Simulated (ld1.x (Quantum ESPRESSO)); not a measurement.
# Boron: generating and testing a PAW potential

Aim: build the potential from the settings below, then test how well it stands in for the atom: other configurations, scattering, ghost states and the plane-wave cutoff that it needs.

Method: ld1.x (Quantum ESPRESSO) 7.5, PBEsol, scalar-relativistic.

### 1 Settings

Typed settings, in words:

- element: boron (B, Z = 5)
- type: PAW
- frozen core: [He]
- valence charge: 3
- reference configuration: 2s2 2p1
- partial waves: 2s (bound): rcut 1.15, rcutus 1.25 bohr; 2s channel at -0.3 Ry: rcut 1.15, rcutus 1.25 bohr; 2p (bound): rcut 2.60, rcutus 3.35 bohr; 2p channel at 0.65 Ry: rcut 2.60, rcutus 3.35 bohr; 3d channel at 0.05 Ry: rcut 2.80, rcutus 3.65 bohr; 3d channel at 1.55 Ry: rcut 2.80, rcutus 3.65 bohr
- local potential: all-electron potential smoothed inside 3.55 bohr (lloc = -1)
- core correction: Bessel-smoothed model core inside 0.95 bohr
- augmentation charge: PSQ, radius 0.85 bohr

The outer shells as boxes (Hund's rule for the drawing; the calculation is spin-unpolarised):

```
[He] core
2s [↑↓]
2p [↑ ][  ][  ]
```

The nodes and maxima of the atom's own shells, from an earlier all-electron run, set the scale for the radii.

All-electron outer shells of the reference configuration (PBEsol, scalar-relativistic, ld1.x):

```csv
shell,level (eV),outermost node (bohr),outermost maximum (bohr)
1s,-179.55,–,0.21
2s,-9.36,0.46,1.52
2p,-3.56,–,1.59
```

### 2 The generation run

Input file B.in:

```
 &input
   title='B', zed=5., rel=1, dft='PBESOL', iswitch=3,
   config='[He] 2s2 2p1 3d-2',
   nld=3, rlderiv=3.95, eminld=-3.0, emaxld=5.0, deld=0.02
 /
 &inputp
   pseudotype=3, lpaw=.true., tm=.true., lloc=-1, rcloc=3.55,
   nlcc=.true., new_core_ps=.true., rcore=0.95,
   which_augfun='PSQ', rmatch_augfun=0.85,
   file_pseudopw='B.UPF', file_wfcaegen='ae.wfc', file_wfcncgen='nc.wfc', file_beta='beta', file_chi='chi', file_wfcusgen='us.wfc'
 /
6
2S  1  0   2.00   0.00  1.15  1.25  0.0
2S  1  0   0.00  -0.30  1.15  1.25  0.0
2P  2  1   1.00   0.00  2.60  3.35  0.0
2P  2  1   0.00   0.65  2.60  3.35  0.0
3D  3  2  -2.00   0.05  2.80  3.65  0.0
3D  3  2  -2.00   1.55  2.80  3.65  0.0
 &test
   configts(1)='2s2 2p1'
 /
```

Launch:

```
$ ld1.x < B.in > B.out
```

What the program wrote to B.out (without the banner and most projector matrices):

```text
     Program LD1 v.7.5
     --------------------------- All-electron run ----------------------------

     B
     scalar relativistic calculation

     atomic number is  5.00
     dft =PBESOL   lsd =0 sic =0 latt =0  beta=0.20 tr2=1.0E-14
     Exchange-correlation= PBESOL
                           (   1   4  10   8   0   0   0)
     mesh =1059 r(mesh) = 101.04461 a.u. xmin = -7.00 dx = 0.01250
     1 Ry =  13.60569312 eV, c = 137.03599908

     n l     nl                  e(Ry)          e(Ha)          e(eV)
     1 0     1S 1( 2.00)       -13.1966        -6.5983      -179.5488
     2 0     2S 1( 2.00)        -0.6880        -0.3440        -9.3611
     2 1     2P 1( 1.00)        -0.2613        -0.1307        -3.5553

     final scf error:  5.9E-15 reached in  38 iterations

     Etot =     -48.939619 Ry,     -24.469810 Ha,    -665.857443 eV

     Ekin =      48.734958 Ry,      24.367479 Ha,     663.072881 eV
     Encl =    -113.420501 Ry,     -56.710251 Ha,   -1543.164533 eV
     Eh   =      23.055873 Ry,      11.527936 Ha,     313.691127 eV
     Exc  =      -7.309949 Ry,      -3.654974 Ha,     -99.456918 eV

     normalization and overlap integrals

     s(1S/1S) =  1.000000  <r> =   0.3303  <r2> =    0.1482  r(max) =   0.2103
     s(2S/2S) =  1.000000  <r> =   1.9587  <r2> =    4.6280  r(max) =   1.5152
     s(2P/2P) =  1.000000  <r> =   2.3021  <r2> =    6.8779  r(max) =   1.5929

     ------------------------ End of All-electron run ------------------------

     --------------------- Generating PAW atomic setup --------------------

      Generating local potential from pseudized AE potential:
      Matching radius rcloc =   3.5500

      Local pseudo, rcloc= 3.545 Estimated cut-off energy=     1.98 Ry

      Computing core charge for nlcc:

       r > 0.95 : true rho core
      Core charge pseudized with two Bessel functions
      Integrated core pseudo-charge :   0.44
      Wfc-us  2S rcutus= 1.241  Estimated cut-off energy=    27.53 Ry
      Wfc-us  2S rcutus= 1.241  Estimated cut-off energy=    28.06 Ry
      Wfc-us  2P rcutus= 3.372  Estimated cut-off energy=     7.07 Ry
      Wfc-us  2P rcutus= 3.372  Estimated cut-off energy=    14.51 Ry
      Wfc-us  3D rcutus= 3.635  Estimated cut-off energy=     7.76 Ry
      Wfc-us  3D rcutus= 3.635  Estimated cut-off energy=    12.63 Ry

     Required augmentation: PSQ   radius:    0.850000

     Q pseudized with Bessel functions
     Expected ecutrho=     564.3453 due to l1=  1   l2=  2

     Estimated PAW energy =  -10.686100 Ryd

     The PAW screened D coefficients
    -0.23100    -0.22784     0.00000     0.00000     0.00000     0.00000
    -0.22784    -0.22559     0.00000     0.00000     0.00000     0.00000
     0.00000     0.00000    -0.33799    -0.24585     0.00000     0.00000
     0.00000     0.00000    -0.24585    -1.24060     0.00000     0.00000
     0.00000     0.00000     0.00000     0.00000    -0.00717    -0.01790
     0.00000     0.00000     0.00000     0.00000    -0.01790    -0.01069

     The PAW descreened D coefficients (US)
    -0.19052    -0.18401     0.00000     0.00000     0.00000     0.00000
    -0.18401    -0.17819     0.00000     0.00000     0.00000     0.00000
     0.00000     0.00000     0.07312    -0.29996     0.00000     0.00000
     0.00000     0.00000    -0.29996    -1.73765     0.00000     0.00000
     0.00000     0.00000     0.00000     0.00000    -0.00756    -0.01229
     0.00000     0.00000     0.00000     0.00000    -0.01229     0.01570

     ------------------- End of pseudopotential generation -------------------

     [... the all-electron block is printed once more ...]


     Computing logarithmic derivative in   3.94257
     Computing logarithmic derivative in   3.94257
     Computing the partial wave expansion
     R is outside the sphere for l=    0 j= 0.00
     R is outside the sphere for l=    0 j= 0.00
     R is outside the sphere for l=    1 j= 0.00
     R is outside the sphere for l=    1 j= 0.00
     R is outside the sphere for l=    2 j= 0.00
     R is outside the sphere for l=    2 j= 0.00

     ---------------------- Testing the pseudopotential ----------------------

     B
     scalar relativistic calculation

     atomic number is  5.00   valence charge is  3.00
     dft = SLA  PW   PSX  PSC   lsd =0 sic =0 latt =0  beta=0.20 tr2=1.0E-14
     mesh =1059 r(mesh) = 101.04461 xmin = -7.00 dx = 0.01250

     n l     nl             e AE (Ry)        e PS (Ry)    De AE-PS (Ry)
     1 0     2S   1( 2.00)       -0.68803       -0.68803       -0.00000
     2 1     2P   1( 1.00)       -0.26131       -0.26131       -0.00000

     eps = 4.2E-17  iter =  3

     Etot =     -48.939619 Ry,     -24.469810 Ha,    -665.857443 eV
     Etotps =   -10.686100 Ry,      -5.343050 Ha,    -145.391798 eV

     Ekin =       5.604918 Ry,       2.802459 Ha,      76.258796 eV
     Encl =     -12.968048 Ry,      -6.484024 Ha,    -176.439285 eV
     Ehrt =       3.986979 Ry,       1.993489 Ha,      54.245611 eV
     Ecxc =      -7.309949 Ry,      -3.654974 Ha,     -99.456920 eV
     (Ecc =      -0.458943 Ry,      -0.229472 Ha,      -6.244243 eV)

     ---------------------- End of pseudopotential test ----------------------
```

It took 0.82 s on 1 thread of Neoverse-V2, shared host. (Generation and the later configuration tests together.)

Partial waves on a coarse radial grid (AE all-electron, PS pseudo):

```tsv
r (bohr)	2s AE	2s PS
0.182	-0.3044	0.0875
0.365	-0.1366	0.1861
0.548	0.1218	0.3000
0.730	0.3514	0.4233
0.912	0.5250	0.5432
1.095	0.6415	0.6429
1.277	0.7068	0.7068
1.460	0.7326	0.7326
1.642	0.7289	0.7289
1.825	0.7047	0.7047
2.007	0.6673	0.6673
2.190	0.6217	0.6217
2.372	0.5722	0.5722
2.555	0.5212	0.5212
2.738	0.4709	0.4709
2.920	0.4229	0.4229
3.102	0.3777	0.3777
3.285	0.3356	0.3356
3.468	0.2970	0.2970
3.650	0.2622	0.2622
3.832	0.2309	0.2309
4.015	0.2027	0.2027
4.198	0.1776	0.1776
4.380	0.1555	0.1555
4.562	0.1360	0.1360
4.745	0.1186	0.1186
```

### 3 Transferability test

Input file B.test.in:

```
 &input
   title='B', zed=5., rel=1, dft='PBESOL', iswitch=2,
   config='[He] 2s2 2p1 3d-2'
 /
 &test
   file_pseudo='B.UPF', nconf=8,
   configts(1)='2s2 2p1',
   configts(2)='2s2 2p0',
   configts(3)='2s1 2p0',
   configts(4)='2s2 2p0.5',
   configts(5)='2s1 2p2',
   configts(6)='2s1 2p1',
   configts(7)='2s2 2p1.3',
   configts(8)='2s0 2p3'
 /
```

Launch:

```
$ ld1.x < B.test.in > B.test.out
```

B.test.out, the pseudopotential blocks:

```text
     ---------------------- Testing the pseudopotential ----------------------

     B
     scalar relativistic calculation

     atomic number is  5.00   valence charge is  3.00
     dft =SLA  PW   PSX  PSC   lsd =0 sic =0 latt =0  beta=0.20 tr2=1.0E-14
     mesh =1059 r(mesh) = 101.04461 xmin = -7.00 dx = 0.01250

     n l     nl             e AE (Ry)        e PS (Ry)    De AE-PS (Ry)
     1 0     2S   1( 2.00)       -0.68803       -0.68803       -0.00000
     2 1     2P   1( 1.00)       -0.26131       -0.26131       -0.00000

     eps = 4.7E-17  iter =  3

     Etot =     -48.939619 Ry,     -24.469810 Ha,    -665.857443 eV
     Etotps =   -10.686100 Ry,      -5.343050 Ha,    -145.391798 eV

     Ekin =       5.604918 Ry,       2.802459 Ha,      76.258797 eV
     Encl =     -12.968048 Ry,      -6.484024 Ha,    -176.439286 eV
     Ehrt =       3.986979 Ry,       1.993489 Ha,      54.245611 eV
     Ecxc =      -7.309949 Ry,      -3.654974 Ha,     -99.456920 eV
     (Ecc =      -0.458943 Ry,      -0.229472 Ha,      -6.244243 eV)

     ---------------------- End of pseudopotential test ----------------------
```

7 tests gave no usable energy difference (2s2 2p0; 2s1 2p0; 2s2 2p0.5; 2s1 2p2; others); the test run stopped with "negative norm?".

### 4 Logarithmic derivatives

Taken from the files of the generation run. The phase is arctan(r·u′/u) with u = r·R, unwrapped, with energies in Ry. A pole is an energy at which the radial function vanishes at the test radius. The pseudo phase is shifted by a multiple of π to meet the all-electron one at the reference energy. Levels narrower than the energy grid can be missing from the poles. Left out: s, where the overlap operator is not positive , so their phases aren't trusted. The last column is the largest difference on the grid between −1 and +1 Ry.

```tsv
channel	radius (bohr)	reference (Ry)	poles AE	poles PS	window around the reference with phases within 0.05 rad (Ry)	largest difference near zero (rad)
p	3.94	-0.26	-0.13, 1.86	-0.13, 1.86	below 3.1	0.001
d	3.94	0.05	1.31, 4.04	1.31, 4.29	below 2.4	0.001
```

Phases (rad) along the scan:

```tsv
E (Ry)	d AE	d PS	p AE	p PS
-3.00	1.429	1.429	1.422	1.422
-2.52	1.417	1.417	1.407	1.407
-2.04	1.402	1.402	1.388	1.388
-1.56	1.381	1.381	1.359	1.358
-1.08	1.349	1.349	1.306	1.306
-0.60	1.294	1.294	1.146	1.145
-0.12	1.171	1.171	-1.595	-1.595
0.36	0.577	0.578	-2.024	-2.024
0.84	-1.259	-1.259	-3.746	-3.747
1.32	-1.573	-1.573	-4.540	-4.541
1.80	-1.736	-1.736	-4.699	-4.700
2.28	-2.155	-2.136	-4.796	-4.798
2.76	-4.233	-4.176	-4.931	-4.928
3.24	-4.573	-4.550	-5.558	-5.427
3.72	-4.671	-4.650	-7.484	-7.366
4.20	-4.731	-4.704	-7.722	-7.677
4.68	-4.788	-4.747	-7.801	-7.768
```

### 5 Cutoff and ghost test in a Bessel basis

This step uses the generator's waves and projectors in a separate script. Basis: spherical Bessel functions vanishing at 20 bohr, q² up to the cutoff; potential fixed at the reference.

No cutoffs are read. The overlap operator is not positive in s (lowest eigenvalue -204033.467), so the test is not defined there. The ghost test is not conclusive.

### 6 Outcome

| quantity | value |
| --- | --- |
| cutoffs | not determined |
| bound ghosts | not determined |
| configuration tests | no usable energy difference |
| largest phase difference near zero energy, channels read | 0.001 rad |
| lowest eigenvalue of the overlap (Bessel basis) | -204033.467 (s) |
| density cutoff estimated by the generator | 564 Ry |

What this shows: The overlap operator is not positive definite in s, so a plane-wave run would break down once the basis is large enough. The test run broke off, so later configurations gave nothing; no test gave an energy difference. No cutoffs are read. Ghosts could not be judged. Near zero energy the phases of the channels with partial waves that could be evaluated agree within 0.001 rad. All of this concerns the isolated atom, not yet a solid.
